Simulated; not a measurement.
# YZr: the cost of one run

Computed with an electronic-structure code (DFT PBE, scalar-relativistic, plane waves, PAW, unless a step's input says otherwise).

1 further run of the same task is left out (set aside as unsound or not needed).

## (1) Starting point

It takes space group Pm-3m (No. 221, cubic). The conventional cell has a = 3.432 Å, b = 3.432 Å, c = 3.432 Å, α = 90.00°, β = 90.00°, γ = 90.00°. Around Y (site symmetry m-3m) lie 8 Ir at 2.97 Å. Around Ir (site symmetry m-3m) lie 8 Y at 2.97 Å.

Structure file:

```cif
data_structure
_symmetry_space_group_name_H-M 'P 1'
_symmetry_Int_Tables_number 1
_cell_length_a 3.4317
_cell_length_b 3.4317
_cell_length_c 3.4317
_cell_angle_alpha 90.000
_cell_angle_beta 90.000
_cell_angle_gamma 90.000
_cell_volume 40.41
loop_
_atom_site_label
_atom_site_type_symbol
_atom_site_fract_x
_atom_site_fract_y
_atom_site_fract_z
_atom_site_occupancy
Y1 Y 0.50000 0.50000 0.50000 1
Ir1 Ir 0.00000 0.00000 0.00000 1
```

It is the result of an earlier relaxation at this level (volume 20.21 Å³/atom; gap on the mesh: none (metal)).

## (2) The substitution Ir → Zr

The start of YZr: fractional positions of relaxed YIr, cell scaled by 1.071, a guess from tabulated radii.

## (3) Probe: one point at the start (YZr)

Contents of input.yaml:

```yaml
crystal:
  lattice:
    - [3.6745991513, 0.0, 0.0]
    - [0.0, 3.6745991513, 0.0]
    - [0.0, 0.0, 3.6745991513]
  atoms:
    - { symbol: "Y", position: [0.5, 0.5, 0.5] }
    - { symbol: Zr, position: [0.0, 0.0, 0.0] }
basis:
  ecutwfc: 420
kpoints:
  mp_grid: { grid: [6, 6, 6] }
hamiltonian:
  xc: pbe
scf:
  occupations: { method: gaussian, width: 0.1 }
output:
  forces: true
  stress: true
  eigenvalues: true
```

Q: Estimate wall time and peak memory on 1 thread of an Arm CPU, shared host.

About 1.3 s, with a peak of 0.3 GiB.
